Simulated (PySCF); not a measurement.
# SBr: changing the method, part 2 of 3

PySCF 2.14.0; each run moves one setting of the base script, with the edits that it forces. Earlier steps stand in the parts before.

**4. Mn15 (UKS)**

Variant 2 changes functional: none (Hartree–Fock) → mn15; SCF type: UHF → UKS; step after the SCF: mp2 → analyze.

File input.py:

```python
from pyscf import gto, dft

mol = gto.M(
    atom='S 0 0 0; Br 0 0 1.89',
    basis='cc-pvdz',
    charge=0,
    spin=1,
    verbose=4,
)
mf = dft.UKS(mol, xc='mn15')
mf.kernel()
mf.analyze()
print('orbital energies (hartree):', [e[max(0, n-3):n+3].round(4) for e, n in zip(mf.mo_energy, mol.nelec)])
```

Launch:

```
> python input.py
```

The log of the run:

```text
[... 37 set-up lines left out, the same as in an earlier log ...]
XC functionals = mn15
    H. S. Yu, X. He, S. L. Li, and D. G. Truhlar.,  Chem. Sci. 7, 5032-5051 (2016)
    H. S. Yu, X. He, S. L. Li, and D. G. Truhlar.,  Chem. Sci. 7, 5032-5051 (2016)
[... 11 set-up lines left out, the same as in an earlier log ...]
init E= -2971.84953247232
[... the frontier-level lines of each cycle are left out ...]

cycle= 1 E= -2972.41921377744  delta_E= -0.57  |g|= 0.143  |ddm|=  1.2
cycle= 2 E= -2972.42018398924  delta_E= -0.00097  |g|= 0.153  |ddm|=  0.3
cycle= 3 E= -2972.43385068607  delta_E= -0.0137  |g|= 0.013  |ddm|= 0.166
cycle= 4 E= -2972.43402427983  delta_E= -0.000174  |g|= 0.00915  |ddm|= 0.0218
cycle= 5 E= -2972.43409612527  delta_E= -7.18e-05  |g|= 0.00201  |ddm|= 0.0111
cycle= 6 E= -2972.43410661635  delta_E= -1.05e-05  |g|= 0.000842  |ddm|= 0.00599
cycle= 7 E= -2972.43410775921  delta_E= -1.14e-06  |g|= 0.00011  |ddm|= 0.00225
cycle= 8 E= -2972.43410778218  delta_E= -2.3e-08  |g|= 8.8e-06  |ddm|= 0.000331
cycle= 9 E= -2972.43410778229  delta_E= -1.16e-10  |g|= 2.09e-06  |ddm|= 1.72e-05
Extra cycle  E= -2972.4341077823  delta_E= -2.73e-12  |g|= 1.12e-06  |ddm|= 5.3e-06
converged SCF energy = -2972.4341077823  <S^2> = 0.75155822  2S+1 = 2.0015576
**** SCF Summaries ****
Total Energy =                       -2972.434107782295996
Nuclear Repulsion Energy =             156.793247680000036
One-electron Energy =                -4442.398082795134542
Two-electron Energy =                 1313.170727332838624
Two-electron Coulomb Energy =         1430.389524809890645
DFT Exchange-Correlation Energy =     -117.218797477052007
**** MO energy ****
                             alpha | beta                alpha | beta
MO #1   energy= -480.017538091924  | -480.017212020403  occ= 1 | 1
MO #2   energy= -87.8390242063133  | -87.8354795670571  occ= 1 | 1
MO #3   energy= -61.2967068061342  | -61.2952969326795  occ= 1 | 1
MO #4   energy= -55.9471304346512  | -55.946625102116   occ= 1 | 1
MO #5   energy= -55.9439987659392  | -55.9434776548578  occ= 1 | 1
MO #6   energy= -55.9413042867542  | -55.9408170614375  occ= 1 | 1
MO #7   energy= -8.34371080463637  | -8.34369046015209  occ= 1 | 1
MO #8   energy= -7.72738227839771  | -7.72419153276255  occ= 1 | 1
MO #9   energy= -6.45047025154234  | -6.45047460822171  occ= 1 | 1
MO #10  energy= -6.44082681793553  | -6.43975708070467  occ= 1 | 1
MO #11  energy= -6.43325717199566  | -6.43314370818252  occ= 1 | 1
MO #12  energy= -5.9279234017535   | -5.92585372928873  occ= 1 | 1
MO #13  energy= -5.92583547494524  | -5.91904785039474  occ= 1 | 1
MO #14  energy= -5.90751900728382  | -5.90600021969479  occ= 1 | 1
MO #15  energy= -2.7389019206563   | -2.7384284792219   occ= 1 | 1
MO #16  energy= -2.73642535571288  | -2.73584411200339  occ= 1 | 1
MO #17  energy= -2.73066743001626  | -2.73055415279808  occ= 1 | 1
MO #18  energy= -2.72286849662258  | -2.72208299810681  occ= 1 | 1
MO #19  energy= -2.72216575827772  | -2.72157978476667  occ= 1 | 1
MO #20  energy= -0.947808222485619 | -0.935122488043939 occ= 1 | 1
MO #21  energy= -0.683820331635722 | -0.657890570796865 occ= 1 | 1
MO #22  energy= -0.455136380130428 | -0.439179183272705 occ= 1 | 1
MO #23  energy= -0.448301163189159 | -0.424711770426955 occ= 1 | 1
MO #24  energy= -0.431021483474539 | -0.410239509492362 occ= 1 | 1
MO #25  energy= -0.284661798334039 | -0.251674130228573 occ= 1 | 1
MO #26  energy= -0.265761584403204 | -0.123305567548373 occ= 1 | 0
MO #27  energy= 0.0321695505609905 | 0.0422035816983275 occ= 0 | 0
MO #28  energy= 0.304070008912445  | 0.310043360967388  occ= 0 | 0
MO #29  energy= 0.389156782483478  | 0.415184627426772  occ= 0 | 0
MO #30  energy= 0.412143078052261  | 0.418296080479107  occ= 0 | 0
MO #31  energy= 0.465010595196731  | 0.472329964809652  occ= 0 | 0
MO #32  energy= 0.484293414515223  | 0.494444742433526  occ= 0 | 0
MO #33  energy= 0.485893151903133  | 0.512559821259161  occ= 0 | 0
MO #34  energy= 0.505710498042977  | 0.522977117744677  occ= 0 | 0
MO #35  energy= 0.506005400931284  | 0.525194043136088  occ= 0 | 0
MO #36  energy= 0.5118794966963    | 0.526464046656596  occ= 0 | 0
MO #37  energy= 0.530540199751662  | 0.553043006817928  occ= 0 | 0
MO #38  energy= 0.55162234557386   | 0.567382948200601  occ= 0 | 0
MO #39  energy= 0.639321315330527  | 0.674325414698934  occ= 0 | 0
MO #40  energy= 0.641087813996164  | 0.685182421172317  occ= 0 | 0
MO #41  energy= 0.70756206440663   | 0.724194599136882  occ= 0 | 0
MO #42  energy= 0.862748143971547  | 0.872381856181421  occ= 0 | 0
MO #43  energy= 0.869580616338844  | 0.900323895023251  occ= 0 | 0
MO #44  energy= 0.89677151549917   | 0.906337907612786  occ= 0 | 0
MO #45  energy= 1.26806987895379   | 1.2786967026678    occ= 0 | 0

To work with the spin densities directly, `use mulliken_meta_spin()` only printing them here.

 ** Mulliken spin pop alpha/beta on meta-lowdin orthogonal AOs **
 ** Mulliken Spin Density (per AO)  **
spin_pop of  0 S 1s        0.00000
spin_pop of  0 S 2s       -0.00001
spin_pop of  0 S 3s        0.00298
spin_pop of  0 S 4s       -0.00005
spin_pop of  0 S 2px       0.00000
spin_pop of  0 S 2py       0.00008
spin_pop of  0 S 2pz       0.00000
spin_pop of  0 S 3px       0.00329
spin_pop of  0 S 3py       0.74354
spin_pop of  0 S 3pz       0.00895
spin_pop of  0 S 4px       0.00015
spin_pop of  0 S 4py       0.00087
spin_pop of  0 S 4pz       0.00033
spin_pop of  0 S 3dxy      0.00000
spin_pop of  0 S 3dyz     -0.00096
spin_pop of  0 S 3dz^2     0.00030
spin_pop of  0 S 3dxz     -0.00037
spin_pop of  0 S 3dx2-y2    0.00018
spin_pop of  1 Br 1s        0.00000
spin_pop of  1 Br 2s       -0.00000
spin_pop of  1 Br 3s       -0.00001
spin_pop of  1 Br 4s        0.00029
spin_pop of  1 Br 5s        0.00002
spin_pop of  1 Br 2px       0.00000
spin_pop of  1 Br 2py       0.00000
spin_pop of  1 Br 2pz      -0.00000
spin_pop of  1 Br 3px      -0.00000
spin_pop of  1 Br 3py       0.00010
spin_pop of  1 Br 3pz      -0.00001
spin_pop of  1 Br 4px       0.00091
spin_pop of  1 Br 4py       0.25223
spin_pop of  1 Br 4pz      -0.01285
spin_pop of  1 Br 5px       0.00011
spin_pop of  1 Br 5py       0.00092
spin_pop of  1 Br 5pz      -0.00008
spin_pop of  1 Br 3dxy     -0.00001
spin_pop of  1 Br 3dyz     -0.00000
spin_pop of  1 Br 3dz^2    -0.00000
spin_pop of  1 Br 3dxz     -0.00000
spin_pop of  1 Br 3dx2-y2   -0.00001
spin_pop of  1 Br 4dxy      0.00001
spin_pop of  1 Br 4dyz     -0.00002
spin_pop of  1 Br 4dz^2    -0.00009
spin_pop of  1 Br 4dxz     -0.00086
spin_pop of  1 Br 4dx2-y2    0.00005
 ** Mulliken Spin Density (per atom)  **
spin density of  0 S =      0.75930
spin density of  1 Br =      0.24070
 ** Mulliken pop alpha/beta on meta-lowdin orthogonal AOs **
 ** Mulliken pop       alpha | beta **
pop of  0 S 1s        1.00000 | 1.00000
pop of  0 S 2s        0.99971 | 0.99972
pop of  0 S 3s        0.92166 | 0.91868
pop of  0 S 4s        0.00371 | 0.00376
pop of  0 S 2px       0.99999 | 0.99998
pop of  0 S 2py       0.99998 | 0.99990
pop of  0 S 2pz       0.99994 | 0.99993
pop of  0 S 3px       0.99135 | 0.98806
pop of  0 S 3py       0.99128 | 0.24774
pop of  0 S 3pz       0.50023 | 0.49129
pop of  0 S 4px       0.00131 | 0.00115
pop of  0 S 4py       0.00137 | 0.00051
pop of  0 S 4pz       0.00790 | 0.00757
pop of  0 S 3dxy      0.00000 | 0.00000
pop of  0 S 3dyz      0.00519 | 0.00614
pop of  0 S 3dz^2     0.01006 | 0.00976
pop of  0 S 3dxz      0.00465 | 0.00502
pop of  0 S 3dx2-y2    0.00019 | 0.00001
pop of  1 Br 1s        1.00000 | 1.00000
pop of  1 Br 2s        0.99989 | 0.99989
pop of  1 Br 3s        0.99875 | 0.99876
pop of  1 Br 4s        0.93877 | 0.93848
pop of  1 Br 5s        0.00338 | 0.00336
pop of  1 Br 2px       1.00000 | 1.00000
pop of  1 Br 2py       1.00000 | 1.00000
pop of  1 Br 2pz       1.00000 | 1.00000
pop of  1 Br 3px       0.99985 | 0.99985
pop of  1 Br 3py       0.99984 | 0.99974
pop of  1 Br 3pz       0.99971 | 0.99972
pop of  1 Br 4px       0.99531 | 0.99440
pop of  1 Br 4py       0.99487 | 0.74264
pop of  1 Br 4pz       0.60138 | 0.61423
pop of  1 Br 5px       0.00156 | 0.00145
pop of  1 Br 5py       0.00165 | 0.00073
pop of  1 Br 5pz       0.00711 | 0.00719
pop of  1 Br 3dxy      0.99996 | 0.99997
pop of  1 Br 3dyz      0.99994 | 0.99995
pop of  1 Br 3dz^2     0.99992 | 0.99992
pop of  1 Br 3dxz      0.99995 | 0.99995
pop of  1 Br 3dx2-y2    0.99996 | 0.99997
pop of  1 Br 4dxy      0.00004 | 0.00003
pop of  1 Br 4dyz      0.00588 | 0.00590
pop of  1 Br 4dz^2     0.00766 | 0.00775
pop of  1 Br 4dxz      0.00604 | 0.00690
pop of  1 Br 4dx2-y2    0.00009 | 0.00004
In total            26.00000 | 25.00000
 ** Mulliken atomic charges   ( Nelec_alpha | Nelec_beta ) **
charge of  0S =     -0.11771  (     8.43850      7.67920 )
charge of  1Br =      0.11771  (    17.56150     17.32080 )
Dipole moment(X, Y, Z, Debye): -0.00000, -0.00000,  0.94779
orbital energies (hartree): [array([-0.431 , -0.2847, -0.2658,  0.0322,  0.3041,  0.3892]), array([-0.4247, -0.4102, -0.2517, -0.1233,  0.0422,  0.31  ])]
```

It took 5.1 s on 1 thread, shared host.

This run: E(SCF) = -2972.434108 Eh, 9 cycles, ⟨S²⟩ = 0.752, μ = 0.95 D.

**5. Frozen orbitals 15**

Variant 3 changes frozen orbitals: 14 → 15.

File input.py:

```python
from pyscf import gto, scf, mp

mol = gto.M(
    atom='S 0 0 0; Br 0 0 1.89',
    basis='cc-pvdz',
    charge=0,
    spin=1,
    verbose=4,
)
mf = scf.UHF(mol)
mf.kernel()
mp.MP2(mf, frozen=15).kernel()
mf.dip_moment()
print('orbital energies (hartree):', [e[max(0, n-3):n+3].round(4) for e, n in zip(mf.mo_energy, mol.nelec)])
```

Launch:

```
> python input.py
```

The log of the run:

```text
[... 36 set-up lines left out, the same as in an earlier log ...]
init E= -2969.29011404884
[... the frontier-level lines of each cycle are left out ...]

cycle= 1 E= -2969.82696764751  delta_E= -0.537  |g|= 0.169  |ddm|= 1.19
cycle= 2 E= -2969.84906435596  delta_E= -0.0221  |g|= 0.0697  |ddm|= 0.222
cycle= 3 E= -2969.85271537319  delta_E= -0.00365  |g|= 0.0238  |ddm|= 0.0753
cycle= 4 E= -2969.85406180081  delta_E= -0.00135  |g|= 0.0113  |ddm|= 0.0471
cycle= 5 E= -2969.85444346363  delta_E= -0.000382  |g|= 0.00588  |ddm|= 0.0269
cycle= 6 E= -2969.85458751782  delta_E= -0.000144  |g|= 0.00244  |ddm|= 0.0204
cycle= 7 E= -2969.85460526732  delta_E= -1.77e-05  |g|= 0.000495  |ddm|= 0.00899
cycle= 8 E= -2969.85460577365  delta_E= -5.06e-07  |g|= 0.000108  |ddm|= 0.00125
cycle= 9 E= -2969.85460579666  delta_E= -2.3e-08  |g|= 2.63e-05  |ddm|= 0.000283
cycle= 10 E= -2969.85460579782  delta_E= -1.16e-09  |g|= 9.14e-06  |ddm|= 5.23e-05
cycle= 11 E= -2969.85460579798  delta_E= -1.64e-10  |g|= 2.07e-06  |ddm|= 2.16e-05
Extra cycle  E= -2969.85460579798  delta_E= -1.82e-12  |g|= 1.03e-06  |ddm|= 2.73e-06
converged SCF energy = -2969.85460579798  <S^2> = 0.76160302  2S+1 = 2.0115696

******** <class 'pyscf.mp.ump2.UMP2'> ********
nocc = (np.int64(11), np.int64(10)), nmo = (30, 30)
frozen orbitals 15
E(UMP2) = -2970.08531786  E_corr = -0.230712062011336
E(SCS-UMP2) = -2970.07521970204  E_corr = -0.220613904052234
E_corr(same-spin) = -0.0648929658015794
E_corr(oppo-spin) = -0.165819096209757
Dipole moment(X, Y, Z, Debye): -0.00000,  0.00000,  0.53622
orbital energies (hartree): [array([-0.5356, -0.389 , -0.3471,  0.1433,  0.4458,  0.5439]), array([-0.5273, -0.4793, -0.3318,  0.0087,  0.16  ,  0.4555])]
```

Run time: 1.2 s. Hardware: 1 thread, shared host.

Result: E(SCF) = -2969.854606 Eh (no change), 11 cycles, E(MP2) − E(SCF) = -0.23071 Eh, ⟨S²⟩ = 0.762, μ = 0.54 D (of the SCF density).

**6. Revpbe (UKS)**

Variant 4 changes functional: none (Hartree–Fock) → revpbe; SCF type: UHF → UKS; step after the SCF: mp2 → analyze.

File input.py:

```python
from pyscf import gto, dft

mol = gto.M(
    atom='S 0 0 0; Br 0 0 1.89',
    basis='cc-pvdz',
    charge=0,
    spin=1,
    verbose=4,
)
mf = dft.UKS(mol, xc='revpbe')
mf.kernel()
mf.analyze()
print('orbital energies (hartree):', [e[max(0, n-3):n+3].round(4) for e, n in zip(mf.mo_energy, mol.nelec)])
```

Launch:

```
> python input.py
```

The log of the run:

```text
[... 37 set-up lines left out, the same as in an earlier log ...]
XC functionals = revpbe
    Y. Zhang and W. Yang.,  Phys. Rev. Lett. 80, 890 (1998)
    J. P. Perdew, K. Burke, and M. Ernzerhof.,  Phys. Rev. Lett. 77, 3865 (1996)
    J. P. Perdew, K. Burke, and M. Ernzerhof.,  Phys. Rev. Lett. 78, 1396 (1997)
[... 11 set-up lines left out, the same as in an earlier log ...]
init E= -2971.38081147478
[... the frontier-level lines of each cycle are left out ...]

cycle= 1 E= -2971.94008057103  delta_E= -0.559  |g|= 0.143  |ddm|= 1.21
cycle= 2 E= -2971.90081873793  delta_E= 0.0393  |g|= 0.28  |ddm|= 1.16

cycle= 3 E= -2971.95368483609  delta_E= -0.0529  |g|= 0.0452  |ddm|= 0.287

cycle= 4 E= -2971.954987479  delta_E= -0.0013  |g|= 0.0244  |ddm|= 0.0441
cycle= 5 E= -2971.95541147858  delta_E= -0.000424  |g|= 0.00439  |ddm|= 0.0308
cycle= 6 E= -2971.95542297076  delta_E= -1.15e-05  |g|= 0.0014  |ddm|= 0.0128
cycle= 7 E= -2971.95542417021  delta_E= -1.2e-06  |g|= 0.000332  |ddm|= 0.00225
cycle= 8 E= -2971.95542423444  delta_E= -6.42e-08  |g|= 3.86e-05  |ddm|= 0.000808
cycle= 9 E= -2971.95542423555  delta_E= -1.12e-09  |g|= 1.37e-05  |ddm|= 0.000314
cycle= 10 E= -2971.95542423575  delta_E= -1.98e-10  |g|= 2.51e-06  |ddm|= 0.000131
Extra cycle  E= -2971.95542423575  delta_E= 6.37e-12  |g|= 2.51e-06  |ddm|= 5.67e-06
converged SCF energy = -2971.95542423575  <S^2> = 0.75163546  2S+1 = 2.0016348
**** SCF Summaries ****
Total Energy =                       -2971.955424235745795
Nuclear Repulsion Energy =             156.793247680000036
One-electron Energy =                -4442.783786828862503
Two-electron Energy =                 1314.035114913116786
Two-electron Coulomb Energy =         1430.796242010997048
DFT Exchange-Correlation Energy =     -116.761127097880205
**** MO energy ****
                             alpha | beta                alpha | beta
MO #1   energy= -481.100986276347  | -481.100386434897  occ= 1 | 1
MO #2   energy= -88.097688145719   | -88.0944094249006  occ= 1 | 1
MO #3   energy= -61.8891975497106  | -61.8888302341173  occ= 1 | 1
MO #4   energy= -55.7946599723436  | -55.7943851726032  occ= 1 | 1
MO #5   energy= -55.7932145968911  | -55.7919208129021  occ= 1 | 1
MO #6   energy= -55.7907261872193  | -55.7904345264823  occ= 1 | 1
MO #7   energy= -8.47928514304254  | -8.47846394089546  occ= 1 | 1
MO #8   energy= -7.70329612797075  | -7.70001430914254  occ= 1 | 1
MO #9   energy= -6.35420638061297  | -6.3537874586469   occ= 1 | 1
MO #10  energy= -6.3454579501124   | -6.34351617731852  occ= 1 | 1
MO #11  energy= -6.33802237895133  | -6.3375850721611   occ= 1 | 1
MO #12  energy= -5.72217916027035  | -5.72008488388368  occ= 1 | 1
MO #13  energy= -5.72081823235467  | -5.71102918872405  occ= 1 | 1
MO #14  energy= -5.70554662953059  | -5.70346678615998  occ= 1 | 1
MO #15  energy= -2.55218614135626  | -2.55115177646848  occ= 1 | 1
MO #16  energy= -2.55011691366951  | -2.54843138410544  occ= 1 | 1
MO #17  energy= -2.54448787755823  | -2.54423223018054  occ= 1 | 1
MO #18  energy= -2.5380466452429   | -2.53636062784942  occ= 1 | 1
MO #19  energy= -2.53732075444249  | -2.53595010344194  occ= 1 | 1
MO #20  energy= -0.842325516506589 | -0.833207210328925 occ= 1 | 1
MO #21  energy= -0.595504521160484 | -0.574816329411099 occ= 1 | 1
MO #22  energy= -0.382855520840236 | -0.370190688745118 occ= 1 | 1
MO #23  energy= -0.369118919251116 | -0.344998022700872 occ= 1 | 1
MO #24  energy= -0.345995007521885 | -0.341285878839394 occ= 1 | 1
MO #25  energy= -0.221433608372522 | -0.180993499799516 occ= 1 | 1
MO #26  energy= -0.189867181943812 | -0.17694690215785  occ= 1 | 0
MO #27  energy= -0.0325354460171399 | -0.0223023511565974 occ= 0 | 0
MO #28  energy= 0.243940873357882  | 0.25226516195749   occ= 0 | 0
MO #29  energy= 0.317021934935183  | 0.339586671321416  occ= 0 | 0
MO #30  energy= 0.337479674669807  | 0.340596842828638  occ= 0 | 0
MO #31  energy= 0.400628756371561  | 0.407787854355395  occ= 0 | 0
MO #32  energy= 0.425795572465886  | 0.437912275747118  occ= 0 | 0
MO #33  energy= 0.426342642207647  | 0.443506838665371  occ= 0 | 0
MO #34  energy= 0.42807321623673   | 0.445119093162236  occ= 0 | 0
MO #35  energy= 0.440131023058077  | 0.463431463046079  occ= 0 | 0
MO #36  energy= 0.462371355461847  | 0.466606685300049  occ= 0 | 0
MO #37  energy= 0.47702120005802   | 0.49956049218398   occ= 0 | 0
MO #38  energy= 0.494517932231128  | 0.501188853096749  occ= 0 | 0
MO #39  energy= 0.558831767125924  | 0.590118102475735  occ= 0 | 0
MO #40  energy= 0.558844792598626  | 0.594589823867631  occ= 0 | 0
MO #41  energy= 0.634486842393904  | 0.648656794832426  occ= 0 | 0
MO #42  energy= 0.788676098654994  | 0.797369656929183  occ= 0 | 0
MO #43  energy= 0.789878768523785  | 0.818527380856272  occ= 0 | 0
MO #44  energy= 0.814241440523208  | 0.818968068609616  occ= 0 | 0
MO #45  energy= 1.19603989821599   | 1.2077764946832    occ= 0 | 0

To work with the spin densities directly, `use mulliken_meta_spin()` only printing them here.

 ** Mulliken spin pop alpha/beta on meta-lowdin orthogonal AOs **
 ** Mulliken Spin Density (per AO)  **
spin_pop of  0 S 1s        0.00000
spin_pop of  0 S 2s       -0.00000
spin_pop of  0 S 3s        0.00532
spin_pop of  0 S 4s        0.00013
spin_pop of  0 S 2px       0.00001
spin_pop of  0 S 2py       0.00008
spin_pop of  0 S 2pz      -0.00000
spin_pop of  0 S 3px       0.10882
spin_pop of  0 S 3py       0.61371
spin_pop of  0 S 3pz       0.00008
spin_pop of  0 S 4px       0.00008
spin_pop of  0 S 4py       0.00064
spin_pop of  0 S 4pz       0.00030
spin_pop of  0 S 3dxy      0.00028
spin_pop of  0 S 3dyz     -0.00049
spin_pop of  0 S 3dz^2     0.00021
spin_pop of  0 S 3dxz     -0.00018
spin_pop of  0 S 3dx2-y2    0.00027
spin_pop of  1 Br 1s        0.00000
spin_pop of  1 Br 2s       -0.00000
spin_pop of  1 Br 3s        0.00002
spin_pop of  1 Br 4s        0.00046
spin_pop of  1 Br 5s        0.00016
spin_pop of  1 Br 2px       0.00000
spin_pop of  1 Br 2py       0.00000
spin_pop of  1 Br 2pz      -0.00000
spin_pop of  1 Br 3px       0.00001
spin_pop of  1 Br 3py       0.00005
spin_pop of  1 Br 3pz      -0.00000
spin_pop of  1 Br 4px       0.04152
spin_pop of  1 Br 4py       0.23445
spin_pop of  1 Br 4pz      -0.00710
spin_pop of  1 Br 5px       0.00016
spin_pop of  1 Br 5py       0.00065
spin_pop of  1 Br 5pz       0.00001
spin_pop of  1 Br 3dxy     -0.00001
spin_pop of  1 Br 3dyz     -0.00001
spin_pop of  1 Br 3dz^2    -0.00000
spin_pop of  1 Br 3dxz     -0.00000
spin_pop of  1 Br 3dx2-y2   -0.00001
spin_pop of  1 Br 4dxy      0.00005
spin_pop of  1 Br 4dyz      0.00087
spin_pop of  1 Br 4dz^2    -0.00021
spin_pop of  1 Br 4dxz     -0.00036
spin_pop of  1 Br 4dx2-y2    0.00005
 ** Mulliken Spin Density (per atom)  **
spin density of  0 S =      0.72925
spin density of  1 Br =      0.27075
 ** Mulliken pop alpha/beta on meta-lowdin orthogonal AOs **
 ** Mulliken pop       alpha | beta **
pop of  0 S 1s        1.00000 | 1.00000
pop of  0 S 2s        0.99990 | 0.99990
pop of  0 S 3s        0.93156 | 0.92624
pop of  0 S 4s        0.00395 | 0.00382
pop of  0 S 2px       0.99997 | 0.99996
pop of  0 S 2py       0.99997 | 0.99989
pop of  0 S 2pz       0.99991 | 0.99991
pop of  0 S 3px       0.98957 | 0.88075
pop of  0 S 3py       0.99056 | 0.37685
pop of  0 S 3pz       0.48652 | 0.48644
pop of  0 S 4px       0.00147 | 0.00138
pop of  0 S 4py       0.00141 | 0.00077
pop of  0 S 4pz       0.00716 | 0.00686
pop of  0 S 3dxy      0.00029 | 0.00001
pop of  0 S 3dyz      0.00560 | 0.00608
pop of  0 S 3dz^2     0.00870 | 0.00849
pop of  0 S 3dxz      0.00565 | 0.00583
pop of  0 S 3dx2-y2    0.00028 | 0.00001
pop of  1 Br 1s        1.00000 | 1.00000
pop of  1 Br 2s        0.99995 | 0.99995
pop of  1 Br 3s        0.99888 | 0.99887
pop of  1 Br 4s        0.94632 | 0.94586
pop of  1 Br 5s        0.00315 | 0.00299
pop of  1 Br 2px       1.00000 | 1.00000
pop of  1 Br 2py       1.00000 | 1.00000
pop of  1 Br 2pz       1.00000 | 1.00000
pop of  1 Br 3px       0.99994 | 0.99993
pop of  1 Br 3py       0.99994 | 0.99989
pop of  1 Br 3pz       0.99987 | 0.99987
pop of  1 Br 4px       0.99432 | 0.95280
pop of  1 Br 4py       0.99423 | 0.75978
pop of  1 Br 4pz       0.60019 | 0.60729
pop of  1 Br 5px       0.00148 | 0.00132
pop of  1 Br 5py       0.00153 | 0.00087
pop of  1 Br 5pz       0.00669 | 0.00667
pop of  1 Br 3dxy      0.99996 | 0.99996
pop of  1 Br 3dyz      0.99994 | 0.99994
pop of  1 Br 3dz^2     0.99991 | 0.99991
pop of  1 Br 3dxz      0.99994 | 0.99994
pop of  1 Br 3dx2-y2    0.99996 | 0.99996
pop of  1 Br 4dxy      0.00009 | 0.00004
pop of  1 Br 4dyz      0.00684 | 0.00597
pop of  1 Br 4dz^2     0.00668 | 0.00689
pop of  1 Br 4dxz      0.00767 | 0.00804
pop of  1 Br 4dx2-y2    0.00009 | 0.00004
In total            26.00000 | 25.00000
 ** Mulliken atomic charges   ( Nelec_alpha | Nelec_beta ) **
charge of  0S =     -0.13567  (     8.43246      7.70321 )
charge of  1Br =      0.13567  (    17.56754     17.29679 )
Dipole moment(X, Y, Z, Debye): -0.00000, -0.00000,  1.06406
orbital energies (hartree): [array([-0.346 , -0.2214, -0.1899, -0.0325,  0.2439,  0.317 ]), array([-0.345 , -0.3413, -0.181 , -0.1769, -0.0223,  0.2523])]
```

It took 3.6 s on 1 thread, shared host.

Outcome: E(SCF) = -2971.955424 Eh, 10 cycles, ⟨S²⟩ = 0.752, μ = 1.06 D.

(Continued in part 3 of 3.)
